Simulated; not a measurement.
# Tl2CdSnTe4: the cost of one run

Program: an electronic-structure code. Level of theory: DFT PBE+D3(BJ), scalar-relativistic, plane waves, PAW. These are calculated values, not measurements.

## 1. The starting structure

It takes space group I-42m (No. 121, tetragonal). The conventional cell has a = 8.425 Å, b = 8.425 Å, c = 7.217 Å, α = 90.00°, β = 90.00°, γ = 90.00°. Tl (site symmetry 222) is surrounded by 8 Te at 3.54 to 3.61 Å and 2 Tl at 3.61 Å. Around Cd (site symmetry -42m) lie 4 Te at 2.87 Å. Sn (site symmetry -42m) has 4 Te at 2.77 Å as nearest neighbours. Te (site symmetry m) is surrounded by 1 Sn at 2.77 Å and 1 Cd at 2.87 Å and 4 Tl at 3.54 to 3.61 Å.

Structure file:

```xyz
8
Lattice="-4.2125 4.2125 3.6086 4.2125 -4.2125 3.6086 4.2125 4.2125 -3.6086" Properties=species:S:1:pos:R:3 pbc="T T T"
Tl    0.0000    4.2125    0.0000
Tl    4.2125    0.0000    0.0000
Cd    0.0000    0.0000    3.6086
Sn    0.0000    0.0000    0.0000
Te    1.5341    1.5341    1.7290
Te    1.5341   -1.5341    5.4881
Te    2.6784    2.6784   -1.8795
Te   -1.5341    1.5341    5.4881
```

The structure comes from the Crystallography Open Database.

(A quick probe on a coarse mesh, which set the mesh and smearing, is not shown.)

## 3. Reference: the cell as listed

Contents of input.yaml:

```yaml
crystal:
  lattice:
    - [-4.2125, 4.2125, 3.60855]
    - [4.2125, -4.2125, 3.60855]
    - [4.2125, 4.2125, -3.60855]
  atoms:
    - { symbol: Tl, position: [0.5, 0.0, 0.5] }
    - { symbol: Tl, position: [0.0, 0.5, 0.5] }
    - { symbol: Cd, position: [0.5, 0.5, 0.0] }
    - { symbol: Sn, position: [0.0, 0.0, 0.0] }
    - { symbol: Te, position: [0.42166, 0.42166, 0.36418] }
    - { symbol: Te, position: [0.57834, 0.94252, 0.0] }
    - { symbol: Te, position: [0.05748, 0.05748, 0.63582] }
    - { symbol: Te, position: [0.94252, 0.57834, 0.0] }
basis:
  ecutwfc: 420
kpoints:
  mp_grid: { grid: [8, 8, 8] }
hamiltonian:
  xc: pbe
  dispersion: d3bj
scf:
  occupations: { method: gaussian, width: 0.02 }
output:
  forces: true
  stress: true
  eigenvalues: true
  populations: true
  write_density: true
  write_potential: true
  elf: true
  volumetric_format: npy
```

Run with:

```sh
$ dft run input.yaml --threads 1 --pin off --max-ram 2560MiB --backend cpu --events-out ev --progress --plain --runs-dir out
```

Q: Estimate wall time and peak memory on 1 thread of Arm Neoverse V1, shared host.

About 2.6 min, with a peak of 1 GiB.
